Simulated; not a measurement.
# Al48CN47 defect cell: magnetic states, part 2 of 4


DFT PBE, scalar-relativistic, plane waves, PAW. Earlier steps stand in the parts before.

### 3 Neutral, relaxed from a start with the hole on one atom (ax)

It takes the final geometry of step 2: 1 atom is moved; starting moments are set anew.

Input file input.yaml:

```yaml
crystal:
  lattice:
    - [9.339, 0.0, 0.0]
    - [0.0, 10.78374833, 0.0]
    - [0.0, 0.0, 9.962]
  atoms:
    - { symbol: C, position: [0.0, 0.0001663297, 0.1935230417], spin: 1.0 }
    - { symbol: Al, position: [0.0, 0.1672523672, 0.2504492647] }
    - { symbol: Al, position: [0.1668138705, 0.9165004598, 0.2504991789] }
    - { symbol: Al, position: [0.8331861295, 0.9165004598, 0.2504991789] }
    - { symbol: Al, position: [0.0, 3.64296e-05, -0.0103592512] }
    - { symbol: "N", position: [0.0, 0.1702178087, 0.4436941591] }
    - { symbol: "N", position: [0.0, 0.1679110684, 0.9368749605] }
    - { symbol: "N", position: [0.1697890178, 0.9149171811, 0.4437171429] }
    - { symbol: "N", position: [0.1676768708, 0.9160905761, 0.9368316929] }
    - { symbol: "N", position: [0.8302109822, 0.9149171811, 0.4437171429] }
    - { symbol: "N", position: [0.8323231292, 0.9160905761, 0.9368316929] }
    - { symbol: Al, position: [0.0, 7.5146e-05, 0.4924122836] }
    - { symbol: "N", position: [0.3357927297, -0.0007862127, 0.1909002336] }
    - { symbol: "N", position: [0.6642072703, -0.0007862127, 0.1909002336] }
    - { symbol: "N", position: [0.1677739701, 0.2532364195, 0.1910698881] }
    - { symbol: "N", position: [0.1691518008, 0.7476743362, 0.1910286297] }
    - { symbol: "N", position: [0.8322260299, 0.2532364195, 0.1910698881] }
    - { symbol: "N", position: [0.8308481992, 0.7476743362, 0.1910286297] }
    - { symbol: Al, position: [0.0, 0.6685040261, 0.249332656] }
    - { symbol: Al, position: [0.331925899, 0.1657192164, 0.2491288007] }
    - { symbol: Al, position: [0.668074101, 0.1657192164, 0.2491288007] }
    - { symbol: Al, position: [0.3321964, -0.000740808, 0.0003596669] }
    - { symbol: Al, position: [0.6678036, -0.000740808, 0.0003596669] }
    - { symbol: Al, position: [0.1654508624, 0.2495141384, 0.0004311546] }
    - { symbol: Al, position: [0.1667634638, 0.7512594083, 0.0003457881] }
    - { symbol: Al, position: [0.8345491376, 0.2495141384, 0.0004311546] }
    - { symbol: Al, position: [0.8332365362, 0.7512594083, 0.0003457881] }
    - { symbol: "N", position: [0.0, 0.6668680242, 0.4408328369] }
    - { symbol: "N", position: [0.0, 0.6669307836, 0.9414117566] }
    - { symbol: "N", position: [0.3331824865, 0.1666312238, 0.4407313955] }
    - { symbol: "N", position: [0.3331784885, 0.1666445523, 0.9414723534] }
    - { symbol: "N", position: [0.6668175135, 0.1666312238, 0.4407313955] }
    - { symbol: "N", position: [0.6668215115, 0.1666445523, 0.9414723534] }
    - { symbol: Al, position: [0.3337567232, -0.0001355587, 0.5002241256] }
    - { symbol: Al, position: [0.6662432768, -0.0001355587, 0.5002241256] }
    - { symbol: Al, position: [0.166997021, 0.250739595, 0.5001055277] }
    - { symbol: Al, position: [0.1671629745, 0.749483726, 0.5002016359] }
    - { symbol: Al, position: [0.833002979, 0.250739595, 0.5001055277] }
    - { symbol: Al, position: [0.8328370255, 0.749483726, 0.5002016359] }
    - { symbol: Al, position: [0.0, 0.1662520164, 0.7472602981] }
    - { symbol: Al, position: [0.1661343866, 0.9169150326, 0.7473098704] }
    - { symbol: Al, position: [0.8338656134, 0.9169150326, 0.7473098704] }
    - { symbol: Al, position: [0.3340977069, 0.6660366212, 0.2503011732] }
    - { symbol: Al, position: [0.6659022931, 0.6660366212, 0.2503011732] }
    - { symbol: Al, position: [0.1669841468, 0.4178813658, 0.2501344007] }
    - { symbol: Al, position: [0.5, 0.9164677134, 0.2500806749] }
    - { symbol: Al, position: [0.8330158532, 0.4178813658, 0.2501344007] }
    - { symbol: "N", position: [0.0, 6.63698e-05, 0.686660231] }
    - { symbol: "N", position: [0.3341076733, 0.6659759964, 0.4414954435] }
    - { symbol: "N", position: [0.3335726401, 0.666414494, 0.9411562312] }
    - { symbol: "N", position: [0.6658923267, 0.6659759964, 0.4414954435] }
    - { symbol: "N", position: [0.6664273599, 0.666414494, 0.9411562312] }
    - { symbol: "N", position: [0.1670592384, 0.4177258511, 0.4413839098] }
    - { symbol: "N", position: [0.1666609463, 0.4170782567, 0.9412207111] }
    - { symbol: "N", position: [0.5, 0.9163694273, 0.4413364784] }
    - { symbol: "N", position: [0.5, 0.916541657, 0.9409876741] }
    - { symbol: "N", position: [0.8329407616, 0.4177258511, 0.4413839098] }
    - { symbol: "N", position: [0.8333390537, 0.4170782567, 0.9412207111] }
    - { symbol: "N", position: [0.0, 0.5009898207, 0.1914956581] }
    - { symbol: "N", position: [0.5, 0.2493030348, 0.1915660563] }
    - { symbol: "N", position: [0.5, 0.749530329, 0.1912970603] }
    - { symbol: Al, position: [0.0, 0.6666830166, 0.7506220107] }
    - { symbol: Al, position: [0.333276878, 0.1665953834, 0.750610918] }
    - { symbol: Al, position: [0.666723122, 0.1665953834, 0.750610918] }
    - { symbol: Al, position: [0.0, 0.5004635859, 0.0006657899] }
    - { symbol: Al, position: [0.5, 0.2493258374, 0.0009592987] }
    - { symbol: Al, position: [0.5, 0.7501722568, 0.0003688276] }
    - { symbol: "N", position: [0.334140314, 0.0005564468, 0.6908776932] }
    - { symbol: "N", position: [0.665859686, 0.0005564468, 0.6908776932] }
    - { symbol: "N", position: [0.1677564174, 0.2506342564, 0.6908385943] }
    - { symbol: "N", position: [0.1666989387, 0.7488519367, 0.6908748034] }
    - { symbol: "N", position: [0.8322435826, 0.2506342564, 0.6908385943] }
    - { symbol: "N", position: [0.8333010613, 0.7488519367, 0.6908748034] }
    - { symbol: Al, position: [0.0, 0.5004707579, 0.4999721017] }
    - { symbol: Al, position: [0.5, 0.2492740842, 0.4997308364] }
    - { symbol: Al, position: [0.5, 0.7501873508, 0.5003426837] }
    - { symbol: "N", position: [0.3344788398, 0.4997898151, 0.1913187646] }
    - { symbol: "N", position: [0.6655211602, 0.4997898151, 0.1913187646] }
    - { symbol: Al, position: [0.3333182801, 0.6667725555, 0.7505856569] }
    - { symbol: Al, position: [0.6666817199, 0.6667725555, 0.7505856569] }
    - { symbol: Al, position: [0.1666803611, 0.4166160354, 0.750535073] }
    - { symbol: Al, position: [0.5, 0.9169847836, 0.7505969613] }
    - { symbol: Al, position: [0.8333196389, 0.4166160354, 0.750535073] }
    - { symbol: Al, position: [0.5, 0.4155002636, 0.2502426405] }
    - { symbol: Al, position: [0.3333615045, 0.499954771, 0.0005438438] }
    - { symbol: Al, position: [0.6666384955, 0.499954771, 0.0005438438] }
    - { symbol: "N", position: [0.5, 0.4161495441, 0.441491275] }
    - { symbol: "N", position: [0.5, 0.4162448778, 0.9413776545] }
    - { symbol: Al, position: [0.3337354744, 0.4999199928, 0.5005475145] }
    - { symbol: Al, position: [0.6662645256, 0.4999199928, 0.5005475145] }
    - { symbol: "N", position: [0.0, 0.4998973645, 0.6911735835] }
    - { symbol: "N", position: [0.5, 0.2499531217, 0.6910934706] }
    - { symbol: "N", position: [0.5, 0.7500715262, 0.6913100946] }
    - { symbol: Al, position: [0.5, 0.4163142907, 0.7505469577] }
    - { symbol: "N", position: [0.3336397736, 0.4999455086, 0.691520284] }
    - { symbol: "N", position: [0.6663602264, 0.4999455086, 0.691520284] }
magnetization:
  spin_polarized: true
  initial_magnetization: 1
  spin_locking: { lock_magnetization: hard }
scf:
  occupations: { method: fixed }
output:
  forces: true
  stress: false
  eigenvalues: true
  efg: { quadrupole_moments_barn: { Al: 0.1466 } }
kpoints:
  mp_grid: { grid: [2, 2, 2], shift: [0, 0, 0] }
hamiltonian:
  xc: pbe
relax:
  f_tol: 0.02
  max_steps: 60
```

Command:

```
dft run input.yaml --threads 8 --pin off --max-ram 18432MiB --backend cpu --events-out ev --progress --plain --runs-dir out
```

Log:

```text
Warning: RAYON_NUM_THREADS=8 ignored (pool sized by the plan → 8); use --threads N
Engine: dft, x86_64-unknown-linux-gnu
Pseudopotentials: kind: paw
Pseudopotential: C, paw, valence charge 4, recommended cutoff 420 eV (normal), C.paw
Pseudopotential: Al, paw, valence charge 3, recommended cutoff 420 eV (normal), Al.paw
Pseudopotential: N, paw, valence charge 5, recommended cutoff 420 eV (normal), N.paw
Functional definition: PBE
  parameter kappa = 0.804
  parameter beta = 0.06672455060314922
  exchange = pbe_x(kappa = kappa, mu = beta*pi^2/3)
  correlation = pbe_c(beta = beta)
Crystal: 96 atoms, lattice volume = 1003.267 Å³
Basis set: ecut = 420 eV, 19599 PW (Γ), exchange–correlation on 128×150×144 points (8 copies of the dense FFT grid, shifted against one another)
Bands: 288, of which v1, the nominal top of the filled ones, is band 192 counted from 1 (191 counted from 0)
Symmetry: 2 space group operations
Space group: Pm (ITA 6), of the structure as read, at distance tolerance 1.0e-4 Å
Magnetic group: BNS 6.18 (UNI 25), of the structure as read, at distance tolerance 1.0e-4 Å
k-points: 8
Non-local potential: C, projectors of the file, l = 0: 2, l = 1: 2, l = 2: 1
Non-local potential: Al, projectors of the file, l = 0: 2, l = 1: 2, l = 2: 1
Non-local potential: N, projectors of the file, l = 0: 2, l = 1: 2, l = 2: 1
PAW form: soft (Blöchl's): semilocal exchange-correlation on the pseudo side does not see the compensation charge
PAW one-centre angular grid: C, 110 points (default); XC on 64 Gauss nodes
PAW one-centre angular grid: Al, 110 points (default); XC on 64 Gauss nodes
PAW one-centre angular grid: N, 110 points (default); XC on 64 Gauss nodes
Initial density: superposition of atomic densities (chi_scale 0.1, normalization cell, long waves kept (reshape's long-wave potential 0.27 eV rms))
Starting moments: Σ|m| = 1 μB on 1 of 96 sites
Initial wavefunctions: pseudopotential atomic-orbital guess
Functional: x = pbe(κ = 0.804, μ = 0.2195149727645171), c = pbe(β = 0.06672455060314922)
SCF iter   1: F=—  HF=-44295.905796 eV  |F-HF|=—  |Δ(HF+E_count)|=         —  Δρ=6.97e-2 (↑6.94e-2 ↓6.97e-2)  dr2=2.43e2  dr2_m=2.65e-1  M=1.000 μB ∫|m|=1.188 μB  β_m=0.30  ethr=3.10e-3  ⟨swp⟩=5.0  Hψ=15780  notcnv=0  defer=1449
preconditioner: auto → Resta (q_TF=auto, 2.324 Å⁻¹)  ε∞=3.6  [insulator: Δε(μ)=0.048 eV  Ē_g=14.195 eV  n_scr=218 (ndim 8)  ℏωp=22.9 eV  f_vac=0.000  ε∞_Penn≈3.6]
spin=Collinear: Resta preconditioning applied to the charge; magnetization (m = ρ↑ − ρ↓) channel mixes plain (no charge-response kernel on spin).
SCF iter   2: F=—  HF=-44240.810816 eV  |F-HF|=—  |Δ(HF+E_count)|=    5.51e1  Δρ=3.34e-2 (↑3.31e-2 ↓3.34e-2)  dr2=5.64e1  dr2_m=7.68e-2  M=1.000 μB ∫|m|=1.084 μB  β_m=0.43  ethr=3.10e-3  ⟨swp⟩=2.8  Hψ=8503  notcnv=0  defer=1480
SCF iter   3: F=—  HF=-44226.105841 eV  |F-HF|=—  |Δ(HF+E_count)|=    1.47e1  Δρ=1.40e-2 (↑1.40e-2 ↓1.40e-2)  dr2=4.55e0  dr2_m=1.04e-2  M=1.000 μB ∫|m|=1.056 μB  β_m=0.65  ethr=3.10e-3  ⟨swp⟩=3.0  Hψ=6869  notcnv=0  defer=1483
SCF iter   4: F=—  HF=-44225.893758 eV  |F-HF|=—  |Δ(HF+E_count)|=   2.12e-1  Δρ=6.43e-3 (↑4.43e-3 ↓6.43e-3)  dr2=1.26e0  dr2_m=3.29e-2  M=1.000 μB ∫|m|=1.095 μB  β_m=0.57  ethr=1.19e-3  ⟨swp⟩=2.1  Hψ=5381  notcnv=0  defer=1470
SCF iter   5: F=—  HF=-44225.725854 eV  |F-HF|=—  |Δ(HF+E_count)|=   1.68e-1  Δρ=2.59e-3 (↑9.90e-4 ↓2.59e-3)  dr2=1.08e-1  dr2_m=1.31e-2  M=1.000 μB ∫|m|=1.092 μB  β_m=0.69  ethr=3.28e-4  ⟨swp⟩=2.6  Hψ=5683  notcnv=0  defer=1511
SCF iter   6: F=—  HF=-44225.738856 eV  |F-HF|=—  |Δ(HF+E_count)|=   1.30e-2  Δρ=1.16e-3 (↑3.97e-4 ↓1.16e-3)  dr2=1.81e-2  dr2_m=3.20e-3  M=1.000 μB ∫|m|=1.093 μB  β_m=0.84  ethr=2.81e-5  ⟨swp⟩=2.2  Hψ=7544  notcnv=0  defer=1510
SCF iter   7: F=—  HF=-44225.745632 eV  |F-HF|=—  |Δ(HF+E_count)|=   6.78e-3  Δρ=2.33e-4 (↑2.31e-4 ↓2.33e-4)  dr2=2.06e-3  dr2_m=2.86e-5  M=1.000 μB ∫|m|=1.098 μB  β_m=0.74  ethr=4.73e-6  ⟨swp⟩=3.1  Hψ=5994  notcnv=0  defer=1512
[... 375 lines left out ...]
    - { symbol: Al, position: [0.833338200073456, 0.9166160484779158, 0.7484676921102402] }
    - { symbol: Al, position: [0.33472097333838746, 0.6653093751155209, 0.25016843633562513] }
    - { symbol: Al, position: [0.6652790266616126, 0.6653093751155209, 0.25016843633562513] }
    - { symbol: Al, position: [0.1674556030913889, 0.4186036980301631, 0.24998363830599535] }
    - { symbol: Al, position: [0.5, 0.916196278284586, 0.2502582135763331] }
    - { symbol: Al, position: [0.8325443969086113, 0.4186036980301631, 0.24998363830599535] }
    - { symbol: N, position: [9.674502734817295e-22, 9.644508590179901e-5, 0.6896600914769131] }
    - { symbol: N, position: [0.33376599381959454, 0.6662759995100598, 0.44122546610968083] }
    - { symbol: N, position: [0.33360895917597, 0.666548091865171, 0.9405480734478318] }
    - { symbol: N, position: [0.6662340061804055, 0.6662759995100598, 0.44122546610968083] }
    - { symbol: N, position: [0.6663910408240301, 0.666548091865171, 0.9405480734478318] }
    - { symbol: N, position: [0.1668622684762087, 0.4172742796142757, 0.44109188342248246] }
    - { symbol: N, position: [0.1666446300491438, 0.4171395709172971, 0.9405726062197554] }
    - { symbol: N, position: [0.5, 0.9164406611548164, 0.441375560322773] }
    - { symbol: N, position: [0.5, 0.9164224604997462, 0.9403598410972461] }
    - { symbol: N, position: [0.8331377315237914, 0.4172742796142757, 0.44109188342248246] }
    - { symbol: N, position: [0.8333553699508564, 0.4171395709172971, 0.9405726062197554] }
    - { symbol: N, position: [9.674502734817295e-22, 0.5006949674403635, 0.19107003310765547] }
    - { symbol: N, position: [0.5, 0.24936043068005587, 0.19104789803316086] }
    - { symbol: N, position: [0.5, 0.7497351404359065, 0.19100563203553292] }
    - { symbol: Al, position: [9.674502734817295e-22, 0.6665921991276469, 0.7501636552636751] }
    - { symbol: Al, position: [0.33340705983475144, 0.16676476521849426, 0.7501032451566625] }
    - { symbol: Al, position: [0.6665929401652485, 0.16676476521849426, 0.7501032451566625] }
    - { symbol: Al, position: [9.674502734817295e-22, 0.5001880587077197, 0.00015967382918349009] }
    - { symbol: Al, position: [0.5, 0.2498932490266904, 0.00035452823574533623] }
    - { symbol: Al, position: [0.5, 0.7499233099130537, -3.608437258202157e-5] }
    - { symbol: N, position: [0.3334508498417712, 0.00014129552294468104, 0.6910466907027581] }
    - { symbol: N, position: [0.6665491501582289, 0.00014129552294468104, 0.6910466907027581] }
    - { symbol: N, position: [0.1668988898846441, 0.2502409774429921, 0.6908529318242174] }
    - { symbol: N, position: [0.16672553532438084, 0.7497274748512096, 0.6910344087417533] }
    - { symbol: N, position: [0.8331011101153558, 0.2502409774429921, 0.6908529318242174] }
    - { symbol: N, position: [0.8332744646756194, 0.7497274748512096, 0.6910344087417533] }
    - { symbol: Al, position: [9.674502734817295e-22, 0.5001992364913472, 0.4998376579006162] }
    - { symbol: Al, position: [0.5, 0.2497739681285783, 0.4996199845402432] }
    - { symbol: Al, position: [0.5, 0.7498923141259836, 0.5002191653068775] }
    - { symbol: N, position: [0.33460004137293237, 0.4997487940213934, 0.1906827631242002] }
    - { symbol: N, position: [0.6653999586270677, 0.4997487940213934, 0.1906827631242002] }
    - { symbol: Al, position: [0.3335997977373144, 0.6665083622331652, 0.7499479291703206] }
    - { symbol: Al, position: [0.6664002022626855, 0.6665083622331652, 0.7499479291703206] }
    - { symbol: Al, position: [0.16666136923885613, 0.4169903329073674, 0.7498788017354632] }
    - { symbol: Al, position: [0.5, 0.9164690486542907, 0.7498957383018315] }
    - { symbol: Al, position: [0.833338630761144, 0.4169903329073674, 0.7498788017354632] }
    - { symbol: Al, position: [0.5, 0.41560953279045876, 0.2498858975308715] }
    - { symbol: Al, position: [0.33361489398078015, 0.4999678446912045, -0.0001347864668440845] }
    - { symbol: Al, position: [0.66638510601922, 0.4999678446912045, -0.0001347864668440845] }
    - { symbol: N, position: [0.5, 0.41632466359814696, 0.4409959825976371] }
    - { symbol: N, position: [0.5, 0.41635026580542717, 0.9407488213284442] }
    - { symbol: Al, position: [0.3337137344440618, 0.49985097336819323, 0.5002122719763472] }
    - { symbol: Al, position: [0.6662862655559384, 0.49985097336819323, 0.5002122719763472] }
    - { symbol: N, position: [9.674502734817295e-22, 0.5001497553190537, 0.6907920636029269] }
    - { symbol: N, position: [0.5, 0.24981161568308127, 0.6907516128812972] }
    - { symbol: N, position: [0.5, 0.7499708002658282, 0.6909095056458532] }
    - { symbol: Al, position: [0.5, 0.41643972779347804, 0.7499654556817551] }
    - { symbol: N, position: [0.33351152958267327, 0.499898262559288, 0.6909952787218367] }
    - { symbol: N, position: [0.6664884704173268, 0.499898262559288, 0.6909952787218367] }
```

It took 3.3 min on 8 threads of Intel Xeon 6975P-C (Granite Rapids), shared host; peak memory 11 GiB.

Relaxation path:

```csv
step,energy from step 1 (eV/cell),largest force component (eV/Å)
1,0.0000,1.4222
2,-0.2100,0.5953
3,-0.2376,0.2926
4,-0.2496,0.0221
5,-0.2496,0.0220
6,-0.2497,0.0120
```

Step 1 is the start.

(Continued in part 3 of 4.)
